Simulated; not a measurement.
**Rh: which structure is lowest**

Which of 2 starting structures gives the lowest energy for Rh? Each is relaxed alike.

Program: an electronic-structure code. Level of theory: DFT PBE, scalar-relativistic, plane waves, PAW. These are calculated values, not measurements.

6 further runs of the same task are left out: 6 set aside as unsound or not needed.

## Step 1: The starting structure

It takes space group Cmcm (No. 63, orthorhombic). Conventional cell: a = 2.648 Å, b = 7.424 Å, c = 2.895 Å, α = 90.00°, β = 90.00°, γ = 90.00°. Around Rh (site symmetry m2m) lie 8 Rh at 2.45 to 2.65 Å.

As a file:

```cif
data_structure
_symmetry_space_group_name_H-M 'Cmcm'
_symmetry_Int_Tables_number 63
_cell_length_a 2.6481
_cell_length_b 7.4237
_cell_length_c 2.8946
_cell_angle_alpha 90.000
_cell_angle_beta 90.000
_cell_angle_gamma 90.000
_cell_volume 56.90
loop_
_atom_site_label
_atom_site_type_symbol
_atom_site_symmetry_multiplicity
_atom_site_Wyckoff_symbol
_atom_site_fract_x
_atom_site_fract_y
_atom_site_fract_z
_atom_site_occupancy
Rh1 Rh 4 c 0.50000 0.63300 0.25000 1
```

This is candidate A: Ga type (Cmcm, No. 63).

## Step 2: Probe: one point at the start (candidate A)

input.yaml reads:

```yaml
crystal:
  lattice:
    - [1.3240296697, -3.7118486946, 0.0]
    - [1.3240296697, 3.7118486946, 0.0]
    - [0.0, 0.0, 2.894602795]
  atoms:
    - { symbol: Rh, position: [0.867, 0.133, 0.25] }
    - { symbol: Rh, position: [0.133, 0.867, 0.75] }
basis:
  ecutwfc: 420
kpoints:
  mp_grid: { grid: [8, 8, 6] }
hamiltonian:
  xc: pbe
scf:
  occupations: { method: gaussian, width: 0.1 }
  lower_state_search: "off"
output:
  forces: true
  stress: true
  eigenvalues: true
```

Output, cut to the lines that bear on the results:

```text
[...]
SCF converged after 6 iterations
Free energy (F): -12805.052856 eV
[...]
E sigma→0 (E₀):  -12805.044626 eV
Entropy (-TS):   -0.016460 eV (-8.230 meV/atom)
Fermi energy:    21.423222 eV
[...]
--- Forces (eV/Å), atoms counted from 1 ---
  atom   1  Rh     0.00000000     1.03960101     0.00000000
  atom   2  Rh    -0.00000000    -1.03960101    -0.00000000
[...]
--- Stress (GPa, compression-positive) ---
       12.200322      -0.000000      -0.000000
       -0.000000      28.581197      -0.000000
       -0.000000      -0.000000       3.161932
  P = ⅓ Tr σ = 14.6478 GPa (146.478 kbar)
--- Band table (eV; the first three rows and the last of 84) ---
  k-point 0: bands = ["-57.3446", "-57.1212", "-25.7035", "-25.2404", "-24.9117", "-24.8225", "-24.7440", "-24.7424", "13.8112", "15.1315", "16.5788", "16.9980", "17.4769", "20.0208", "20.4720", "20.7858", "21.0783", "21.3437", "23.1995", "25.7174", "32.5035"]
[...]
```

Run time: 1.5 s. Hardware: 1 thread of an x86-64 CPU, shared host; peak memory 0.38 GiB.

From the probe: pressure 14.6 GPa, largest force 1.04 eV/Å, gap on this mesh none (metal). Stress or forces are large, so a loose relaxation on a coarse mesh comes first.

## Step 3: A loose first relaxation (candidate A)

Changes to input.yaml since step 2:

```diff
@@ -11,3 +11,3 @@
 kpoints:
-  mp_grid: { grid: [8, 8, 6] }
+  mp_grid: { grid: [6, 6, 6] }
 hamiltonian:
@@ -21 +21,6 @@
   eigenvalues: true
+relax:
+  adjacent_minimum: "off"
+  f_tol: 0.04
+  max_steps: 70
+  cell: { stress_tol: 0.4 }
```

Output:

```text
Warning: RAYON_NUM_THREADS=1 ignored (pool sized by the plan → 1); use --threads N
Engine: dft, x86_64-unknown-linux-gnu
Pseudopotentials: kind: paw
Pseudopotential: Rh, paw, valence charge 17, recommended cutoff 420 eV (normal), Rh.paw
Functional definition: PBE
  parameter kappa = 0.804
  parameter beta = 0.06672455060314922
  exchange = pbe_x(kappa = kappa, mu = beta*pi^2/3)
  correlation = pbe_c(beta = beta)
Crystal: 2 atoms, lattice volume = 28.452 Å³
Basis set: ecut = 420 eV, 553 PW (Γ), exchange–correlation on 54×54×40 points (8 copies of the dense FFT grid, shifted against one another)
Bands: 21, of which v1, the nominal top of the filled ones, is band 17 counted from 1 (16 counted from 0)
Symmetry: 8 space group operations
Space group: Cmcm (ITA 63), of the structure as read, at distance tolerance 3.1e-5 Å
k-points: 52 of 216
Non-local potential: Rh, projectors of the file, l = 0: 3, l = 1: 2, l = 2: 2, l = 3: 1
PAW form: soft (Blöchl's): semilocal exchange-correlation on the pseudo side does not see the compensation charge
PAW one-centre angular grid: Rh, 590 points (default); XC on 64 Gauss nodes
Initial density: superposition of atomic densities (neutral atoms: chi_scale 0, normalization atom), corrected by the library's trained network
Initial wavefunctions: pseudopotential atomic-orbital guess
Functional: x = pbe(κ = 0.804, μ = 0.2195149727645171), c = pbe(β = 0.06672455060314922)
SCF iter   1: F=—  HF=-12805.000540 eV  |F-HF|=—  |Δ(HF+E_count)|=         —  Δρ=1.10e-2  dr2=8.32e-3  ethr=1.77e-3  ⟨swp⟩=4.8  Hψ=4312  notcnv=0
preconditioner: auto → Kerker (q_TF=auto, 2.811 Å⁻¹)  [metal: Δε(μ)=0.032 eV  Ē_g=7.259 eV  σ=0.100 eV  W_gap=0.18  n_scr=12 (ndim 8)  ℏωp=29.5 eV  f_vac=0.000  D(μ)=4.49/eV (n_scr^D=76)]
SCF iter   2: F=—  HF=-12805.001621 eV  |F-HF|=—  |Δ(HF+E_count)|=   1.08e-3  Δρ=5.68e-3  dr2=2.33e-3  ethr=2.45e-5  ⟨swp⟩=2.0  Hψ=1817  notcnv=0
SCF iter   3: F=—  HF=-12805.001567 eV  |F-HF|=—  |Δ(HF+E_count)|=   5.34e-5  Δρ=7.40e-4  dr2=8.26e-5  ethr=6.86e-6  ⟨swp⟩=2.2  Hψ=1447  notcnv=0
SCF iter   4: F=—  HF=-12805.001574 eV  |F-HF|=—  |Δ(HF+E_count)|=   7.03e-6  Δρ=1.86e-4  dr2=4.26e-6  ethr=2.43e-7  ⟨swp⟩=2.7  Hψ=1509  notcnv=0
SCF iter   5: F=—  HF=-12805.001574 eV  |F-HF|=—  |Δ(HF+E_count)|=   2.50e-7  Δρ=4.62e-5  dr2=4.09e-7  ethr=1.25e-8  ⟨swp⟩=1.3  Hψ=1238  notcnv=0
SCF iter   6: F=-12805.001574 eV  HF=-12805.001574 eV  |F-HF|=1.87e-9  |Δ(HF+E_count)|=   4.77e-8  Δρ=1.45e-5  dr2=2.83e-8  ethr=2.94e-10  ⟨swp⟩=4.8  Hψ=4311  notcnv=0
SCF 1 converged in 6 iterations: F = -12805.001574 eV  dr2 = 2.83e-8
relax step   1: F+E_penalty+E_count = -12805.00157448 eV  Δ(F+E_penalty+E_count) = +0.000e0 eV  max|allowed force component| = 1.177e0 eV/Å  Δτ_max = 0.0000 Å  P = +15.121 GPa  Ω = 28.452 Å³  (6 SCF iters, dr2 threshold 1.00e-7 eV, accepted)
Crystal: 2 atoms, lattice volume = 30.123 Å³
Basis set: ecut = 420 eV, 609 PW (Γ), exchange–correlation on 54×54×40 points (8 copies of the dense FFT grid, shifted against one another)
Initial density: handed on by an earlier stage of this run
Initial wavefunctions: those handed on with the density
iter 1 solved again at ethr=1.84e-5 eV; its pass at ethr=3.10e-3 eV (dr2=6.26e-3 eV) is discarded
SCF iter   1: F=—  HF=-12805.226358 eV  |F-HF|=—  |Δ(HF+E_count)|=         —  Δρ=8.69e-3  dr2=6.27e-3  ethr=1.84e-5  ⟨swp⟩=1.1  Hψ=6553  notcnv=0
preconditioner: auto → Kerker (q_TF=auto, 2.784 Å⁻¹)  [metal: Δε(μ)=0.024 eV  Ē_g=6.833 eV  σ=0.100 eV  W_gap=0.14  n_scr=12 (ndim 8)  ℏωp=28.7 eV  f_vac=0.000  D(μ)=4.30/eV (n_scr^D=64)]
SCF iter   2: F=—  HF=-12805.225964 eV  |F-HF|=—  |Δ(HF+E_count)|=   3.95e-4  Δρ=4.15e-3  dr2=1.86e-3  ethr=1.84e-5  ⟨swp⟩=1.0  Hψ=1092  notcnv=0
SCF iter   3: F=—  HF=-12805.225951 eV  |F-HF|=—  |Δ(HF+E_count)|=   1.22e-5  Δρ=7.72e-4  dr2=1.72e-4  ethr=5.47e-6  ⟨swp⟩=2.0  Hψ=1555  notcnv=0
SCF iter   4: F=—  HF=-12805.225942 eV  |F-HF|=—  |Δ(HF+E_count)|=   8.85e-6  Δρ=2.11e-4  dr2=9.81e-6  ethr=5.05e-7  ⟨swp⟩=2.3  Hψ=1464  notcnv=0
SCF iter   5: F=—  HF=-12805.225941 eV  |F-HF|=—  |Δ(HF+E_count)|=   1.02e-6  Δρ=5.69e-5  dr2=8.47e-7  ethr=2.89e-8  ⟨swp⟩=2.3  Hψ=1710  notcnv=0
SCF iter   6: F=-12805.225941 eV  HF=-12805.225941 eV  |F-HF|=5.10e-9  |Δ(HF+E_count)|=   3.14e-8  Δρ=1.53e-5  dr2=4.29e-8  ethr=5.88e-10  ⟨swp⟩=5.1  Hψ=4461  notcnv=0
SCF 2 converged in 6 iterations: F = -12805.225941 eV  dr2 = 4.29e-8
relax step   2: F+E_penalty+E_count = -12805.22594145 eV  Δ(F+E_penalty+E_count) = -2.244e-1 eV  max|allowed force component| = 2.598e-1 eV/Å  Δτ_max = 0.0257 Å  P = -1.310 GPa  Ω = 30.123 Å³  energy of the carried Pulay correction = -1.234e-3 eV  (6 SCF iters, dr2 threshold 2.00e-7 eV, accepted)
Crystal: 2 atoms, lattice volume = 29.726 Å³
Basis set: ecut = 420 eV, 605 PW (Γ), exchange–correlation on 54×54×40 points (8 copies of the dense FFT grid, shifted against one another)
iter 1 solved again at ethr=3.66e-5 eV; its pass at ethr=3.10e-3 eV (dr2=1.24e-2 eV) is discarded
SCF iter   1: F=—  HF=-12805.285682 eV  |F-HF|=—  |Δ(HF+E_count)|=         —  Δρ=1.08e-2  dr2=1.21e-2  ethr=3.66e-5  ⟨swp⟩=1.1  Hψ=6569  notcnv=0
preconditioner: auto → none  [metal: Δε(μ)=0.013 eV  Ē_g=6.922 eV  σ=0.100 eV  W_gap=0.07  n_scr=8 (ndim 8)  ℏωp=28.9 eV  f_vac=0.000  D(μ)=4.02/eV (n_scr^D=56)]
SCF iter   2: F=—  HF=-12805.283288 eV  |F-HF|=—  |Δ(HF+E_count)|=   2.39e-3  Δρ=3.00e-3  dr2=6.72e-4  ethr=3.56e-5  ⟨swp⟩=2.1  Hψ=1532  notcnv=0
SCF iter   3: F=—  HF=-12805.283315 eV  |F-HF|=—  |Δ(HF+E_count)|=   2.70e-5  Δρ=1.56e-3  dr2=1.72e-4  ethr=1.98e-6  ⟨swp⟩=2.0  Hψ=1537  notcnv=0
SCF iter   4: F=—  HF=-12805.283397 eV  |F-HF|=—  |Δ(HF+E_count)|=   8.17e-5  Δρ=4.42e-4  dr2=5.51e-5  ethr=5.06e-7  ⟨swp⟩=2.0  Hψ=1553  notcnv=0
SCF iter   5: F=—  HF=-12805.283387 eV  |F-HF|=—  |Δ(HF+E_count)|=   1.02e-5  Δρ=7.63e-5  dr2=5.23e-7  ethr=1.62e-7  ⟨swp⟩=2.0  Hψ=1551  notcnv=0
SCF iter   6: F=-12805.283387 eV  HF=-12805.283387 eV  |F-HF|=1.48e-8  |Δ(HF+E_count)|=   5.67e-8  Δρ=2.26e-5  dr2=3.16e-8  ethr=5.88e-10  ⟨swp⟩=5.0  Hψ=4785  notcnv=0
SCF 3 converged in 6 iterations: F = -12805.283387 eV  dr2 = 3.16e-8
relax step   3: F+E_penalty+E_count = -12805.28338690 eV  Δ(F+E_penalty+E_count) = -5.745e-2 eV  max|allowed force component| = 2.091e-2 eV/Å  Δτ_max = 0.0062 Å  P = +0.564 GPa  Ω = 29.726 Å³  energy of the carried Pulay correction = -9.465e-4 eV  (6 SCF iters, dr2 threshold 2.00e-7 eV, accepted)
Crystal: 2 atoms, lattice volume = 29.798 Å³
iter 1 solved again at ethr=9.03e-7 eV; its pass at ethr=3.10e-3 eV (dr2=3.07e-4 eV) is discarded
SCF iter   1: F=—  HF=-12805.285604 eV  |F-HF|=—  |Δ(HF+E_count)|=         —  Δρ=2.21e-3  dr2=4.31e-4  ethr=9.03e-7  ⟨swp⟩=2.0  Hψ=6454  notcnv=0
preconditioner: auto → Kerker (q_TF=auto, 2.789 Å⁻¹)  [metal: Δε(μ)=0.023 eV  Ē_g=6.895 eV  σ=0.100 eV  W_gap=0.13  n_scr=12 (ndim 8)  ℏωp=28.9 eV  f_vac=0.000  D(μ)=3.94/eV (n_scr^D=56)]
SCF iter   2: F=—  HF=-12805.285538 eV  |F-HF|=—  |Δ(HF+E_count)|=   6.60e-5  Δρ=9.02e-4  dr2=7.74e-5  ethr=9.03e-7  ⟨swp⟩=1.0  Hψ=1092  notcnv=0
SCF iter   3: F=—  HF=-12805.285573 eV  |F-HF|=—  |Δ(HF+E_count)|=   3.53e-5  Δρ=1.87e-4  dr2=5.35e-6  ethr=2.28e-7  ⟨swp⟩=2.8  Hψ=1898  notcnv=0
SCF iter   4: F=—  HF=-12805.285574 eV  |F-HF|=—  |Δ(HF+E_count)|=   3.41e-7  Δρ=6.01e-5  dr2=3.84e-7  ethr=1.57e-8  ⟨swp⟩=1.9  Hψ=1578  notcnv=0
iter 5 did not close the SCF: its close was put off for the readings that it lacked (scf_convergence_deferred on its scf_iter line)
SCF iter   5: F=-12805.285574 eV  HF=-12805.285574 eV  |F-HF|=1.71e-8  |Δ(HF+E_count)|=   1.92e-8  Δρ=1.75e-5  dr2=3.77e-8  ethr=1.13e-9  ⟨swp⟩=2.0  Hψ=1931  notcnv=0
SCF iter   6: F=-12805.285574 eV  HF=-12805.285574 eV  |F-HF|=7.89e-10  |Δ(HF+E_count)|=   5.93e-9  Δρ=2.73e-6  dr2=2.09e-9  ethr=1.11e-10  ⟨swp⟩=2.2  Hψ=3263  notcnv=0
SCF 4 converged in 6 iterations: F = -12805.285574 eV  dr2 = 2.09e-9
relax step   4: F+E_penalty+E_count = -12805.28557362 eV  Δ(F+E_penalty+E_count) = -2.187e-3 eV  max|allowed force component| = 3.726e-3 eV/Å  Δτ_max = 0.0014 Å  P = -0.113 GPa  Ω = 29.798 Å³  energy of the carried Pulay correction = -9.989e-4 eV  (6 SCF iters, dr2 threshold 2.00e-7 eV, accepted)
Crystal: 2 atoms, lattice volume = 29.776 Å³
iter 1 solved again at ethr=2.46e-7 eV; its pass at ethr=3.10e-3 eV (dr2=8.38e-5 eV) is discarded
SCF iter   1: F=—  HF=-12805.285775 eV  |F-HF|=—  |Δ(HF+E_count)|=         —  Δρ=4.83e-4  dr2=2.39e-5  ethr=2.46e-7  ⟨swp⟩=3.3  Hψ=6211  notcnv=0
preconditioner: auto → Kerker (q_TF=auto, 2.789 Å⁻¹)  [metal: Δε(μ)=0.016 eV  Ē_g=6.912 eV  σ=0.100 eV  W_gap=0.09  n_scr=12 (ndim 8)  ℏωp=28.9 eV  f_vac=0.000  D(μ)=4.00/eV (n_scr^D=56)]
SCF iter   2: F=—  HF=-12805.285819 eV  |F-HF|=—  |Δ(HF+E_count)|=   4.42e-5  Δρ=2.01e-4  dr2=4.39e-6  ethr=7.03e-8  ⟨swp⟩=1.1  Hψ=1143  notcnv=0
SCF iter   3: F=—  HF=-12805.285819 eV  |F-HF|=—  |Δ(HF+E_count)|=   2.41e-7  Δρ=4.74e-5  dr2=2.86e-7  ethr=1.29e-8  ⟨swp⟩=2.7  Hψ=1737  notcnv=0
iter 4 did not close the SCF: its close was put off for the readings that it lacked (scf_convergence_deferred on its scf_iter line)
SCF iter   4: F=-12805.285819 eV  HF=-12805.285819 eV  |F-HF|=5.87e-9  |Δ(HF+E_count)|=   2.84e-8  Δρ=1.19e-5  dr2=2.21e-8  ethr=8.41e-10  ⟨swp⟩=1.3  Hψ=1234  notcnv=0
iter 5 did not close the SCF: its close was put off for the readings that it lacked (scf_convergence_deferred on its scf_iter line)
SCF iter   5: F=-12805.285819 eV  HF=-12805.285819 eV  |F-HF|=6.71e-10  |Δ(HF+E_count)|=   1.11e-9  Δρ=4.34e-6  dr2=2.24e-9  ethr=6.51e-11  ⟨swp⟩=2.0  Hψ=1832  notcnv=0
SCF iter   6: F=-12805.285819 eV  HF=-12805.285819 eV  |F-HF|=1.64e-11  |Δ(HF+E_count)|=  2.33e-10  Δρ=1.00e-6  dr2=1.60e-10  ethr=6.58e-12  ⟨swp⟩=1.4  Hψ=2441  notcnv=0
SCF 5 converged in 6 iterations: F = -12805.285819 eV  dr2 = 1.60e-10
relax step   5: F+E_penalty+E_count = -12805.28581908 eV  Δ(F+E_penalty+E_count) = -2.455e-4 eV  max|allowed force component| = 2.416e-3 eV/Å  Δτ_max = 0.0005 Å  P = -0.021 GPa  Ω = 29.776 Å³  energy of the carried Pulay correction = -9.834e-4 eV  (6 SCF iters, dr2 threshold 2.00e-7 eV, accepted)
Basis set: ecut = 420 eV, 605 PW (Γ), exchange–correlation on 60×60×40 points (8 copies of the dense FFT grid, shifted against one another)
Initial wavefunctions: pseudopotential atomic-orbital guess (no wavefunctions were taken with the density)
iter 1 solved again at ethr=8.63e-8 eV; its pass at ethr=3.10e-3 eV (dr2=2.93e-5 eV) is discarded
SCF iter   1: F=—  HF=-12805.286398 eV  |F-HF|=—  |Δ(HF+E_count)|=         —  Δρ=1.51e-3  dr2=1.80e-5  ethr=8.63e-8  ⟨swp⟩=3.0  Hψ=7198  notcnv=0
preconditioner: auto → Kerker (q_TF=auto, 2.789 Å⁻¹)  [metal: Δε(μ)=0.016 eV  Ē_g=6.912 eV  σ=0.100 eV  W_gap=0.09  n_scr=12 (ndim 8)  ℏωp=28.9 eV  f_vac=0.000  D(μ)=3.99/eV (n_scr^D=56)]
SCF iter   2: F=—  HF=-12805.287496 eV  |F-HF|=—  |Δ(HF+E_count)|=   1.10e-3  Δρ=7.68e-4  dr2=4.52e-6  ethr=5.31e-8  ⟨swp⟩=1.0  Hψ=1092  notcnv=0
SCF iter   3: F=—  HF=-12805.287881 eV  |F-HF|=—  |Δ(HF+E_count)|=   3.85e-4  Δρ=2.63e-5  dr2=2.39e-8  ethr=1.33e-8  ⟨swp⟩=1.0  Hψ=1092  notcnv=0
SCF iter   4: F=—  HF=-12805.287881 eV  |F-HF|=—  |Δ(HF+E_count)|=   1.01e-7  Δρ=3.75e-6  dr2=1.44e-9  ethr=7.02e-11  ⟨swp⟩=2.6  Hψ=1974  notcnv=0
iter 5 did not close the SCF: its close was put off for the readings that it lacked (scf_convergence_deferred on its scf_iter line)
SCF iter   5: F=-12805.287881 eV  HF=-12805.287881 eV  |F-HF|=1.42e-10  |Δ(HF+E_count)|=  1.38e-10  Δρ=1.55e-6  dr2=2.63e-10  ethr=4.23e-12  ⟨swp⟩=1.4  Hψ=1278  notcnv=0
SCF iter   6: F=-12805.287881 eV  HF=-12805.287881 eV  |F-HF|=5.46e-12  |Δ(HF+E_count)|=  2.04e-10  Δρ=2.66e-7  dr2=2.13e-11  ethr=1.00e-12  ⟨swp⟩=2.1  Hψ=3307  notcnv=0
SCF 6 converged in 6 iterations: F = -12805.287881 eV  dr2 = 2.13e-11
relax step   6: F+E_penalty+E_count = -12805.28788137 eV  Δ(F+E_penalty+E_count) = -2.062e-3 eV  max|allowed force component| = 1.935e-3 eV/Å  Δτ_max = 0.0000 Å  P = +0.058 GPa  Ω = 29.776 Å³  stress off target by 1.52e-1 GPa  SCF on the basis re-selected at this cell (its energy is not comparable with the rows above)  (6 SCF iters)
basis re-selected at this cell: Δ(F+E_penalty+E_count) = -2.062e-3 eV, ΔP = +0.079 GPa vs the last step (what re-selecting the basis moved, of the pressure what is left beyond the Pulay correction that the steps carried, after the strain that the cell walked since its last selection, with what the two solves' SCF thresholds leave and, on support functions, any second-order correction that the steps lacked; it is no measure of the basis error at this ecutwfc). The dense FFT grid was sized anew with the basis: this SCF ran on 30×30×20 points, the steps before it on 27×27×20, so part of this shift can come from that change (see relax.cell in the input reference). This SCF's stress stands 1.52e-1 GPa from its target on what of the cell is left free (relax.cell.stress_tol is 4.00e-1 GPa) and its largest allowed force component is 1.93e-3 eV/Å (relax.f_tol is 4.00e-2 eV/Å): within both
SCF converged after 6 iterations
Free energy (F): -12805.287881 eV
Harris-Foulkes:  -12805.287881 eV  (|F-HF|=5.46e-12)
Internal energy: -12805.267921 eV  (E = F + TS)
E sigma→0 (E₀):  -12805.277901 eV
Entropy (-TS):   -0.019960 eV (-9.980 meV/atom)
Fermi energy:    20.241622 eV
--- Per-component energies (eV) ---
  E_band       = -237.035669
  E_kinetic    = 1145.490006
  E_local      = -3428.088752  (includes V_loc(G=0)·N_el)
  E_nonlocal   = 710.312822
  E_hartree    = 1216.972647
  E_xc         = -442.891742
  E_vxc        = -555.893038  (∫ρ·V_xc dr)
  E_paw        = -7174.203809  (= ΣΔE_a)
  E_vpaw       = -542.803882  (= ΣTr[D̂ρ^β])
  E_aug_tail   = 0.001731  (compensation charges beyond the density's cutoff)
  E_ewald      = -4832.860824
  E_smearing   = -0.019960  (= −TS)
  E_closure    = -0.000000  (closes the sum)
  Σ components = -12805.287881   (vs F -12805.287881, Δ=0.00e0)
--- Forces (eV/Å), atoms counted from 1 ---
  atom   1  Rh     0.00000000     0.00193488     0.00000000
  atom   2  Rh    -0.00000000    -0.00193488    -0.00000000
  max |Σ_I F_I| component: 2.17e-19 eV/Å
--- Stress (GPa, compression-positive) ---
        0.022702       0.000000      -0.000000
        0.000000       0.152255      -0.000000
       -0.000000      -0.000000      -0.000048
  P = ⅓ Tr σ = 0.0583 GPa (0.583 kbar)
--- Band table (eV; the first three rows and the last of 52) ---
  k-point 0: bands = ["-58.4803", "-58.3304", "-26.7624", "-26.2224", "-26.1031", "-26.0092", "-25.9828", "-25.9427", "12.8611", "14.3793", "15.4399", "16.5518", "16.9935", "18.5541", "18.6850", "19.4727", "19.7844", "20.4362", "21.4320", "23.1155", "30.4652"]
  k-point 1: bands = ["-58.4623", "-58.3324", "-26.7058", "-26.2923", "-26.0878", "-26.0506", "-26.0489", "-25.9835", "13.5599", "15.0138", "15.4507", "16.6320", "16.9898", "18.3111", "18.6821", "18.8578", "19.8795", "20.3287", "20.4262", "25.5396", "30.2394"]
  k-point 2: bands = ["-58.4190", "-58.3438", "-26.5579", "-26.4166", "-26.2692", "-26.1706", "-26.0513", "-25.9910", "15.1304", "15.2998", "16.3600", "16.4459", "17.2403", "17.7897", "17.8651", "18.3430", "20.5367", "20.5636", "20.6618", "26.7353", "28.9556"]
  k-point 51: bands = ["-58.3733", "-58.3733", "-26.6988", "-26.6988", "-26.0783", "-26.0783", "-26.0141", "-26.0141", "14.7137", "14.7137", "16.6291", "16.6291", "18.2883", "18.2883", "19.6664", "19.6664", "20.6404", "20.6404", "21.3078", "21.3078", "28.0356"]
--- Relaxed structure (5 steps of the walk, 5 accepted, 1 SCFs on fresh bases) ---
  F+E_penalty+E_count = -12805.28788137 eV   max|allowed force component| = 1.935e-3 eV/Å   (the final SCF, on the basis selected at the relaxed cell)
  cell:  # Å, volume = 29.7763 Å³
    - [1.355059825839322, -4.033224549067476, 3.573878060390172e-33]
    - [1.355059825839322, 4.033224549067476, 5.447225880079872e-33]
    - [9.130556157030897e-33, 7.304443528058891e-34, 2.724142924728833]
  atoms:
    - { symbol: Rh, position: [0.8629759021146487, 0.1370240978853513, 0.25000000000000006] }
    - { symbol: Rh, position: [0.1370240978853513, 0.8629759021146487, 0.75] }
```

Wall time 7.6 s (1 thread of an x86-64 CPU, shared host); peak memory 0.38 GiB.

Step by step:

| step | energy from step 1 (eV/cell) | largest force component (eV/Å) | pressure (GPa) | volume (Å³) |
| --- | --- | --- | --- | --- |
| 1 | 0.0000 | 1.1771 | 15.12 | 28.45 |
| 2 | -0.2244 | 0.2598 | -1.31 | 30.12 |
| 3 | -0.2818 | 0.0209 | 0.56 | 29.73 |
| 4 | -0.2840 | 0.0037 | -0.11 | 29.80 |
| 5 | -0.2842 | 0.0024 | -0.02 | 29.78 |
| 6 | -0.2863 | 0.0019 | 0.06 | 29.78 |

Step 1 is the start. Step 6 repeats the geometry before it on a plane-wave basis chosen anew for that cell, so its energy need not be comparable with the rows above.

Lengths and angles in the start's conventional setting:

|  | before | after | change |
| --- | --- | --- | --- |
| a (Å) | 2.648 | 2.710 | +2.3 % |
| b (Å) | 7.424 | 8.066 | +8.7 % |
| c (Å) | 2.895 | 2.724 | -5.9 % |
| volume (Å³/atom) | 14.23 | 14.89 | +4.7 % |
| shortest distance (Å) | 2.448 | 2.597 | +6.1 % |
| space group (0.01 Å) | Cmcm | Cmcm | same |

Forces and stress were held to the start's 8 operations: a distortion of lower symmetry was not tested.

(Part 1 of 4 ends here.)
